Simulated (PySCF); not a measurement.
# C2H4BNS2: core binding energies at several levels of theory, part 2 of 3

PySCF 2.14.0. Atoms count from 0.

### Step 6. Core-electron binding energies: PBE, X2C

The job: settings as JSON, then the geometry in Å.

```
{"job": {"kind": "xps", "xc": "PBE"}, "charge": 0, "multiplicity": 1}
N     -2.246214     0.331005    -0.060693
B     -0.860932     0.128612    -0.022755
S     -0.064146    -1.320891     0.748177
C      1.567523    -0.823978     0.369291
C      1.754808     0.332101    -0.289948
S      0.358663     1.282722    -0.737717
H     -2.672784     1.139434    -0.490302
H     -2.908616    -0.325665     0.326756
H      2.381719    -1.478005     0.687416
H      2.738033     0.718322    -0.564896
```

Method: delta-SCF UKS PBE, pcX-2 on the ionised atom, pcseg-1 elsewhere, spin-free X2C.

The program printed:

```text
ground state, core basis on atom 0 (N), 143 functions
  cycle   1  E = -956.07990372  |g| = 4.87e-01
  cycle   2  E = -955.97460853  |g| = 8.36e-01
  cycle   3  E = -956.13270716  |g| = 1.21e-01
  cycle   4  E = -956.13716387  |g| = 2.67e-02
  cycle   5  E = -956.13730856  |g| = 1.43e-02
  cycle   6  E = -956.13735883  |g| = 5.28e-03
  cycle   7  E = -956.13736899  |g| = 4.69e-04
  E(ground) = -956.13698115 Eh
hole in N 1s of atom 0
  cycle   1  E = -940.57820232  |g| = 1.88e+00
  cycle   2  E = -936.24258619  |g| = 3.01e+00
  cycle   3  E = -940.53624827  |g| = 1.06e+00
  cycle   4  E = -940.98590133  |g| = 6.91e-01
  cycle   5  E = -941.24031229  |g| = 2.47e-01
  cycle   6  E = -941.27437774  |g| = 7.29e-02
  cycle   7  E = -941.27661380  |g| = 4.13e-02
  cycle   8  E = -941.27765545  |g| = 1.04e-02
  cycle   9  E = -941.27771478  |g| = 1.37e-03
  cycle  10  E = -941.27771818  |g| = 6.71e-04
  cycle  11  E = -941.27771784  |g| = 6.40e-04
  cycle  12  E = -941.27771599  |g| = 8.49e-05
  E(ion) = -941.27741529 Eh   <S^2> = 0.7579   hole on atom = 1.000   binding energy = 404.349 eV
ground state, core basis on atom 1 (B), 143 functions
  cycle   1  E = -956.12337193  |g| = 6.13e-02
  cycle   2  E = -956.12274741  |g| = 5.39e-02
  cycle   3  E = -956.12326562  |g| = 3.39e-02
  cycle   4  E = -956.12360012  |g| = 6.78e-03
  cycle   5  E = -956.12361035  |g| = 1.11e-03
  cycle   6  E = -956.12361040  |g| = 1.45e-04
  E(ground) = -956.12315572 Eh
hole in B 1s of atom 1
  cycle   1  E = -948.50100059  |g| = 1.20e+00
  cycle   2  E = -946.07687898  |g| = 2.39e+00
  cycle   3  E = -948.66463966  |g| = 6.51e-01
  cycle   4  E = -948.69702983  |g| = 6.50e-01
  cycle   5  E = -948.94007081  |g| = 9.36e-02
  cycle   6  E = -948.94272582  |g| = 6.00e-02
  cycle   7  E = -948.94400791  |g| = 2.84e-02
  cycle   8  E = -948.94451183  |g| = 2.48e-03
  cycle   9  E = -948.94451449  |g| = 8.76e-04
  cycle  10  E = -948.94451624  |g| = 2.81e-04
  E(ion) = -948.94410432 Eh   <S^2> = 0.7754   hole on atom = 1.000   binding energy = 195.352 eV
ground state, core basis on atom 2 (S), 154 functions
  cycle   1  E = -956.26307936  |g| = 3.55e-01
  cycle   2  E = -956.26268767  |g| = 6.36e-02
  cycle   3  E = -956.25956731  |g| = 1.15e-01
  cycle   4  E = -956.26318771  |g| = 3.06e-02
  cycle   5  E = -956.26343176  |g| = 7.24e-03
  cycle   6  E = -956.26344632  |g| = 1.86e-03
  cycle   7  E = -956.26344752  |g| = 4.79e-04
  E(ground) = -956.26344492 Eh
hole in S 1s of atom 2
  cycle   1  E = -864.16675578  |g| = 5.17e+00
  cycle   2  E = -862.08709417  |g| = 3.06e+00
  cycle   3  E = -855.01265410  |g| = 3.40e+00
  cycle   4  E = -865.30508284  |g| = 3.75e-01
  cycle   5  E = -865.10729388  |g| = 7.17e-01
  cycle   6  E = -865.38022491  |g| = 8.55e-02
  cycle   7  E = -865.38298965  |g| = 4.72e-02
  cycle   8  E = -865.38418831  |g| = 1.03e-02
  cycle   9  E = -865.38425109  |g| = 3.54e-03
  cycle  10  E = -865.38425788  |g| = 1.23e-03
  cycle  11  E = -865.38425786  |g| = 3.84e-04
  E(ion) = -865.38423042 Eh   <S^2> = 0.7512   hole on atom = 1.000   binding energy = 2472.949 eV
hole in S 2p of atom 2
  cycle   1  E = -949.62086883  |g| = 1.53e+00
  cycle   2  E = -947.43538757  |g| = 2.20e+00
  cycle   3  E = -949.29103861  |g| = 1.08e+00
  cycle   4  E = -950.00851606  |g| = 3.05e-01
  cycle   5  E = -950.00766479  |g| = 3.12e-01
  cycle   6  E = -950.05497447  |g| = 7.21e-02
  cycle   7  E = -950.05716067  |g| = 2.50e-02
  cycle   8  E = -950.05747946  |g| = 7.29e-03
  cycle   9  E = -950.05751289  |g| = 2.43e-03
  cycle  10  E = -950.05751652  |g| = 7.34e-04
  cycle  11  E = -950.05751681  |g| = 1.26e-04
  E(ion) = -950.05751020 Eh   <S^2> = 0.7517   hole on atom = 1.001   binding energy = 168.872 eV
  2p3/2 = 168.357 eV   2p1/2 = 169.590 eV
ground state, core basis on atom 3 (C), 143 functions
  cycle   1  E = -956.12780876  |g| = 7.32e-02
  cycle   2  E = -956.12744366  |g| = 4.02e-02
  cycle   3  E = -956.12681089  |g| = 6.16e-02
  cycle   4  E = -956.12788199  |g| = 8.93e-03
  cycle   5  E = -956.12790721  |g| = 1.97e-03
  cycle   6  E = -956.12790542  |g| = 4.85e-04
  E(ground) = -956.12768298 Eh
hole in C 1s of atom 3
  cycle   1  E = -944.88840646  |g| = 1.54e+00
  cycle   2  E = -942.51979262  |g| = 2.59e+00
  cycle   3  E = -945.15107787  |g| = 7.24e-01
  cycle   4  E = -945.22078469  |g| = 6.69e-01
  cycle   5  E = -945.46772414  |g| = 1.30e-01
  cycle   6  E = -945.47138341  |g| = 9.19e-02
  cycle   7  E = -945.47573901  |g| = 2.94e-02
  cycle   8  E = -945.47628950  |g| = 5.91e-03
  cycle   9  E = -945.47631082  |g| = 2.10e-03
  cycle  10  E = -945.47631375  |g| = 6.40e-04
  cycle  11  E = -945.47631288  |g| = 4.31e-04
  E(ion) = -945.47608831 Eh   <S^2> = 0.7708   hole on atom = 1.000   binding energy = 289.845 eV
```

Wall time 18 s (1 thread of Arm Neoverse V1, shared host); peak memory 0.5 GiB.

The holes in one table. −ε is the ground-state orbital energy:

```csv
hole,stands for,environment,ΔSCF (eV; 2p as the shell's mean),−ε (eV),⟨S²⟩
N1s on N0,N0,"nitrogen bonded to B, 2 H",404.35,381.0,0.758
B1s on B1,B1,"boron bonded to N, 2 S, in a 5-membered ring",195.35,178.0,0.775
S1s on S2,"S2, S5","sulfur bonded to C, B, in a 5-membered ring",2472.95,2403.1,0.751
S2p on S2,"S2, S5","sulfur bonded to C, B, in a 5-membered ring",168.77,154.9,0.752
C1s on C3,"C3, C4",alkene CH,289.84,270.0,0.771
```

Each hole run stands for the others of its class of like atoms.

With the spin-orbit splitting: S2 2p3/2 168.36, 2p1/2 169.59 eV. The table gives each 2p level as the mean over the whole 2p shell (two parts 2p3/2, one part 2p1/2), which differs a little from the single hole in the log.

### Step 7. X-ray photoelectron lines: HF, X2C

The job, as its differences from that of step 6:

```diff
@@ -1,2 +1,2 @@
-{"job": {"kind": "xps", "xc": "PBE"}, "charge": 0, "multiplicity": 1}
+{"job": {"kind": "xps", "xc": "HF"}, "charge": 0, "multiplicity": 1}
 N     -2.246214     0.331005    -0.060693
```

With the program's defaults for keys left out, this is: delta-SCF UKS HF, pcX-2 on the ionised atom, pcseg-1 elsewhere, spin-free X2C.

The program printed:

```text
ground state, core basis on atom 0 (N), 143 functions
  cycle   1  E = -954.19945036  |g| = 4.59e-01
  cycle   2  E = -954.26923006  |g| = 2.11e-01
  cycle   3  E = -954.28210315  |g| = 6.68e-02
  cycle   4  E = -954.28412956  |g| = 1.27e-02
  cycle   5  E = -954.28423942  |g| = 5.49e-03
  cycle   6  E = -954.28425996  |g| = 1.93e-03
  cycle   7  E = -954.28426376  |g| = 4.64e-04
  E(ground) = -954.28426376 Eh
hole in N 1s of atom 0
  cycle   1  E = -938.70773798  |g| = 1.84e+00
  cycle   2  E = -939.13972270  |g| = 9.79e-01
  cycle   3  E = -939.39499955  |g| = 1.07e-01
  cycle   4  E = -939.39927732  |g| = 2.56e-02
  cycle   5  E = -939.39976706  |g| = 1.46e-02
  cycle   6  E = -939.40003588  |g| = 5.93e-03
  cycle   7  E = -939.40009102  |g| = 1.93e-03
  cycle   8  E = -939.40009650  |g| = 6.73e-04
  cycle   9  E = -939.40009707  |g| = 2.14e-04
  E(ion) = -939.40009707 Eh   <S^2> = 0.7736   hole on atom = 1.000   binding energy = 405.019 eV
ground state, core basis on atom 1 (B), 143 functions
  cycle   1  E = -954.27176017  |g| = 3.34e-02
  cycle   2  E = -954.27197797  |g| = 9.68e-03
  cycle   3  E = -954.27200141  |g| = 3.91e-03
  cycle   4  E = -954.27200567  |g| = 4.31e-04
  E(ground) = -954.27200567 Eh
hole in B 1s of atom 1
  cycle   1  E = -946.61441520  |g| = 1.17e+00
  cycle   2  E = -946.73906005  |g| = 8.02e-01
  cycle   3  E = -947.02102530  |g| = 1.76e-01
  cycle   4  E = -947.03774916  |g| = 2.91e-02
  cycle   5  E = -947.03878976  |g| = 1.80e-02
  cycle   6  E = -947.03971493  |g| = 1.45e-02
  cycle   7  E = -947.04165827  |g| = 2.54e-02
  cycle   8  E = -947.04001780  |g| = 1.59e-02
  cycle   9  E = -947.03967456  |g| = 1.34e-02
  cycle  10  E = -947.03977762  |g| = 4.74e-03
  cycle  11  E = -947.03988602  |g| = 7.55e-03
  cycle  12  E = -947.03990837  |g| = 7.08e-03
  cycle  13  E = -947.03980850  |g| = 5.27e-03
  cycle  14  E = -947.03982748  |g| = 4.52e-03
  cycle  15  E = -947.03983259  |g| = 2.24e-03
  cycle  16  E = -947.03983733  |g| = 1.07e-03
  cycle  17  E = -947.03983968  |g| = 6.01e-04
  cycle  18  E = -947.03984005  |g| = 6.12e-04
  cycle  19  E = -947.03983931  |g| = 4.05e-04
  E(ion) = -947.03983931 Eh   <S^2> = 0.8212   hole on atom = 1.000   binding energy = 196.797 eV
ground state, core basis on atom 2 (S), 154 functions
  cycle   1  E = -954.41027058  |g| = 9.95e-02
  cycle   2  E = -954.41052663  |g| = 1.03e-02
  cycle   3  E = -954.41054365  |g| = 4.14e-03
  cycle   4  E = -954.41054782  |g| = 1.25e-03
  cycle   5  E = -954.41054852  |g| = 4.55e-04
  E(ground) = -954.41054852 Eh
hole in S 1s of atom 2
  cycle   1  E = -862.16499555  |g| = 5.05e+00
  cycle   2  E = -863.18441387  |g| = 1.15e+00
  cycle   3  E = -863.33766688  |g| = 1.54e-01
  cycle   4  E = -863.34598857  |g| = 4.47e-02
  cycle   5  E = -863.34696992  |g| = 9.12e-03
  cycle   6  E = -863.34704127  |g| = 3.95e-03
  cycle   7  E = -863.34706145  |g| = 1.61e-03
  cycle   8  E = -863.34706643  |g| = 7.94e-04
  cycle   9  E = -863.34706758  |g| = 2.91e-04
  E(ion) = -863.34706758 Eh   <S^2> = 0.7536   hole on atom = 1.000   binding energy = 2477.964 eV
hole in S 2p of atom 2
  cycle   1  E = -947.76971455  |g| = 1.49e+00
  cycle   2  E = -948.12061727  |g| = 5.63e-01
  cycle   3  E = -948.19357747  |g| = 5.65e-02
  cycle   4  E = -948.19535224  |g| = 2.92e-02
  cycle   5  E = -948.19586923  |g| = 8.64e-03
  cycle   6  E = -948.19599175  |g| = 5.06e-03
  cycle   7  E = -948.19604541  |g| = 2.27e-03
  cycle   8  E = -948.19605864  |g| = 1.31e-03
  cycle   9  E = -948.19606417  |g| = 9.95e-04
  cycle  10  E = -948.19606854  |g| = 9.23e-04
  cycle  11  E = -948.19607309  |g| = 8.99e-04
  cycle  12  E = -948.19608147  |g| = 8.72e-04
  cycle  13  E = -948.19611012  |g| = 7.74e-04
  cycle  14  E = -948.19616974  |g| = 6.64e-04
  cycle  15  E = -948.19616905  |g| = 3.61e-04
  E(ion) = -948.19616905 Eh   <S^2> = 0.7829   hole on atom = 1.001   binding energy = 169.102 eV
  2p3/2 = 168.692 eV   2p1/2 = 169.876 eV
ground state, core basis on atom 3 (C), 143 functions
  cycle   1  E = -954.27675507  |g| = 2.90e-02
  cycle   2  E = -954.27688158  |g| = 6.50e-03
  cycle   3  E = -954.27689447  |g| = 3.35e-03
  cycle   4  E = -954.27689809  |g| = 7.07e-04
  cycle   5  E = -954.27689848  |g| = 2.22e-04
  E(ground) = -954.27689848 Eh
hole in C 1s of atom 3
  cycle   1  E = -943.00058916  |g| = 1.50e+00
  cycle   2  E = -943.21869435  |g| = 1.01e+00
  cycle   3  E = -943.58130140  |g| = 1.47e-01
  cycle   4  E = -943.59326408  |g| = 3.70e-02
  cycle   5  E = -943.59495985  |g| = 2.20e-02
  cycle   6  E = -943.59624153  |g| = 1.50e-02
  cycle   7  E = -943.59714296  |g| = 1.10e-02
  cycle   8  E = -943.59784707  |g| = 7.96e-03
  cycle   9  E = -943.59836218  |g| = 3.99e-03
  cycle  10  E = -943.59849356  |g| = 1.92e-03
  cycle  11  E = -943.59850980  |g| = 9.36e-04
  cycle  12  E = -943.59851307  |g| = 4.56e-04
  E(ion) = -943.59851307 Eh   <S^2> = 0.9418   hole on atom = 1.000   binding energy = 290.574 eV
```

Wall time 29 s (1 thread of Arm Neoverse V1, shared host); peak memory 0.54 GiB.

Binding energies by hole, beside the orbital energy of the ground state; the difference holds orbital relaxation and, for a density functional, its self-interaction error:

| hole | stands for | environment | ΔSCF (eV; 2p as the shell's mean) | −ε (eV) | ⟨S²⟩ |
| --- | --- | --- | --- | --- | --- |
| N1s on N0 | N0 | nitrogen bonded to B, 2 H | 405.02 | 423.9 | 0.774 |
| B1s on B1 | B1 | boron bonded to N, 2 S, in a 5-membered ring | 196.80 | 208.4 | 0.821 |
| S1s on S2 | S2, S5 | sulfur bonded to C, B, in a 5-membered ring | 2477.96 | 2510.1 | 0.754 |
| S2p on S2 | S2, S5 | sulfur bonded to C, B, in a 5-membered ring | 169.09 | 180.7 | 0.783 |
| C1s on C3 | C3, C4 | alkene CH | 290.57 (doubtful) | 306.8 | 0.942 |

Each hole run stands for the others of its class of like atoms.

Doubtful: the ion did not converge, its hole moved, or its ⟨S²⟩ is well above 0.75.

With the spin-orbit splitting: S2 2p3/2 168.69, 2p1/2 169.88 eV. The table gives each 2p level as the mean over the whole 2p shell (two parts 2p3/2, one part 2p1/2), which differs a little from the single hole in the log.

### Step 8. Core-electron binding energies: SCAN, X2C

The job, as its differences from that of step 7:

```diff
@@ -1,2 +1,2 @@
-{"job": {"kind": "xps", "xc": "HF"}, "charge": 0, "multiplicity": 1}
+{"job": {"kind": "xps", "basis": "pcX-1"}, "charge": 0, "multiplicity": 1}
 N     -2.246214     0.331005    -0.060693
```

Method: delta-SCF UKS SCAN, pcX-1 on the ionised atom, pcseg-1 elsewhere, spin-free X2C.

The program printed:

```text
ground state, core basis on atom 0 (N), 122 functions
  cycle   1  E = -956.55462957  |g| = 4.39e-01
  cycle   2  E = -956.51734463  |g| = 6.07e-01
  cycle   3  E = -956.59861553  |g| = 1.02e-01
  cycle   4  E = -956.60153170  |g| = 2.10e-02
  cycle   5  E = -956.60165126  |g| = 6.04e-03
  cycle   6  E = -956.60166086  |g| = 1.76e-03
  cycle   7  E = -956.60165932  |g| = 1.62e-03
  cycle   8  E = -956.60166094  |g| = 2.31e-04
  E(ground) = -956.63671326 Eh
hole in N 1s of atom 0
  cycle   1  E = -941.01188283  |g| = 1.86e+00
  cycle   2  E = -938.59578262  |g| = 2.45e+00
  cycle   3  E = -941.04246610  |g| = 1.04e+00
  cycle   4  E = -941.58215176  |g| = 4.66e-01
  cycle   5  E = -941.69210023  |g| = 1.62e-01
  cycle   6  E = -941.70633811  |g| = 3.79e-02
  cycle   7  E = -941.70717001  |g| = 1.11e-02
  cycle   8  E = -941.70721485  |g| = 6.59e-03
  cycle   9  E = -941.70724126  |g| = 1.60e-03
  cycle  10  E = -941.70724252  |g| = 1.02e-03
  cycle  11  E = -941.70724136  |g| = 5.57e-04
  cycle  12  E = -941.70724361  |g| = 8.49e-05
  E(ion) = -941.74235339 Eh   <S^2> = 0.7635   hole on atom = 1.000   binding energy = 405.296 eV
ground state, core basis on atom 1 (B), 122 functions
  cycle   1  E = -956.59925945  |g| = 4.37e-02
  cycle   2  E = -956.59815911  |g| = 7.44e-02
  cycle   3  E = -956.59968716  |g| = 5.86e-03
  cycle   4  E = -956.59969206  |g| = 4.80e-03
  cycle   5  E = -956.59969770  |g| = 5.45e-04
  cycle   6  E = -956.59969714  |g| = 3.07e-04
  E(ground) = -956.63805097 Eh
hole in B 1s of atom 1
  cycle   1  E = -948.95359330  |g| = 1.19e+00
  cycle   2  E = -946.46663059  |g| = 2.64e+00
  cycle   3  E = -949.23843720  |g| = 4.66e-01
  cycle   4  E = -949.11553489  |g| = 6.63e-01
  cycle   5  E = -949.38073201  |g| = 5.90e-02
  cycle   6  E = -949.38266870  |g| = 2.79e-02
  cycle   7  E = -949.38308272  |g| = 1.85e-02
  cycle   8  E = -949.38330471  |g| = 5.75e-03
  cycle   9  E = -949.38335209  |g| = 3.83e-03
  cycle  10  E = -949.38336897  |g| = 3.52e-03
  cycle  11  E = -949.38337687  |g| = 1.31e-03
  cycle  12  E = -949.38337609  |g| = 2.19e-04
  E(ion) = -949.42417472 Eh   <S^2> = 0.8153   hole on atom = 1.000   binding energy = 196.300 eV
ground state, core basis on atom 2 (S), 134 functions
  cycle   1  E = -956.74695816  |g| = 2.61e-01
  cycle   2  E = -956.74682154  |g| = 3.77e-02
  cycle   3  E = -956.74581061  |g| = 6.67e-02
  cycle   4  E = -956.74721501  |g| = 1.13e-02
  cycle   5  E = -956.74723431  |g| = 7.40e-03
  cycle   6  E = -956.74724926  |g| = 1.13e-03
  cycle   7  E = -956.74724751  |g| = 2.07e-04
  E(ground) = -956.76907516 Eh
hole in S 1s of atom 2
  cycle   1  E = -864.50355413  |g| = 5.08e+00
  cycle   2  E = -863.25327059  |g| = 2.56e+00
  cycle   3  E = -858.00439432  |g| = 2.91e+00
  cycle   4  E = -865.66128070  |g| = 3.33e-01
  cycle   5  E = -865.58590167  |g| = 5.02e-01
  cycle   6  E = -865.71881324  |g| = 6.83e-02
  cycle   7  E = -865.72047487  |g| = 3.99e-02
  cycle   8  E = -865.72129042  |g| = 1.08e-02
  cycle   9  E = -865.72136149  |g| = 2.86e-03
  cycle  10  E = -865.72136649  |g| = 1.03e-03
  cycle  11  E = -865.72136694  |g| = 5.02e-04
  cycle  12  E = -865.72136737  |g| = 1.29e-04
  E(ion) = -865.73643999 Eh   <S^2> = 0.7514   hole on atom = 1.000   binding energy = 2477.124 eV
hole in S 2p of atom 2
  cycle   1  E = -950.05297076  |g| = 1.51e+00
  cycle   2  E = -948.49268932  |g| = 1.81e+00
  cycle   3  E = -949.77912233  |g| = 1.04e+00
  cycle   4  E = -950.47019064  |g| = 2.14e-01
  cycle   5  E = -950.46807126  |g| = 2.30e-01
  cycle   6  E = -950.49474662  |g| = 5.00e-02
  cycle   7  E = -950.49579121  |g| = 2.10e-02
  cycle   8  E = -950.49600615  |g| = 7.19e-03
  cycle   9  E = -950.49603879  |g| = 2.27e-03
  cycle  10  E = -950.49604139  |g| = 1.34e-03
  cycle  11  E = -950.49604240  |g| = 3.73e-04
  E(ion) = -950.52585050 Eh   <S^2> = 0.7540   hole on atom = 1.001   binding energy = 169.887 eV
  2p3/2 = 169.330 eV   2p1/2 = 170.561 eV
ground state, core basis on atom 3 (C), 122 functions
  cycle   1  E = -956.60069465  |g| = 5.32e-02
  cycle   2  E = -956.59947080  |g| = 8.41e-02
  cycle   3  E = -956.60133056  |g| = 1.14e-02
  cycle   4  E = -956.60135296  |g| = 7.07e-03
  cycle   5  E = -956.60136841  |g| = 2.31e-03
  cycle   6  E = -956.60137212  |g| = 6.95e-04
  cycle   7  E = -956.60137147  |g| = 1.43e-04
  E(ground) = -956.63855393 Eh
hole in C 1s of atom 3
  cycle   1  E = -945.32223143  |g| = 1.52e+00
  cycle   2  E = -943.53258926  |g| = 2.30e+00
  cycle   3  E = -945.63949196  |g| = 6.66e-01
  cycle   4  E = -945.76543522  |g| = 4.97e-01
  cycle   5  E = -945.90636524  |g| = 1.31e-01
  cycle   6  E = -945.91281725  |g| = 6.42e-02
  cycle   7  E = -945.91507981  |g| = 2.06e-02
  cycle   8  E = -945.91542906  |g| = 7.47e-03
  cycle   9  E = -945.91552088  |g| = 5.27e-03
  cycle  10  E = -945.91558099  |g| = 4.33e-03
  cycle  11  E = -945.91560586  |g| = 1.46e-03
  cycle  12  E = -945.91560978  |g| = 9.17e-04
  cycle  13  E = -945.91561015  |g| = 4.11e-04
  E(ion) = -945.95443755 Eh   <S^2> = 0.8083   hole on atom = 1.000   binding energy = 290.730 eV
```

It took 25 s on 1 thread of Arm Neoverse V1, shared host; peak memory 0.39 GiB.

The holes in one table. −ε is the ground-state orbital energy:

```csv
hole,stands for,environment,ΔSCF (eV; 2p as the shell's mean),−ε (eV),⟨S²⟩
N1s on N0,N0,"nitrogen bonded to B, 2 H",405.30,386.1,0.764
B1s on B1,B1,"boron bonded to N, 2 S, in a 5-membered ring",196.30,181.1,0.815
S1s on S2,"S2, S5","sulfur bonded to C, B, in a 5-membered ring",2477.12,2415.1,0.751
S2p on S2,"S2, S5","sulfur bonded to C, B, in a 5-membered ring",169.74,158.3,0.754
C1s on C3,"C3, C4",alkene CH,290.73,274.5,0.808
```

Each hole run stands for the others of its class of like atoms.

With the spin-orbit splitting: S2 2p3/2 169.33, 2p1/2 170.56 eV. The table gives each 2p level as the mean over the whole 2p shell (two parts 2p3/2, one part 2p1/2), which differs a little from the single hole in the log.

(Continued in part 3 of 3.)
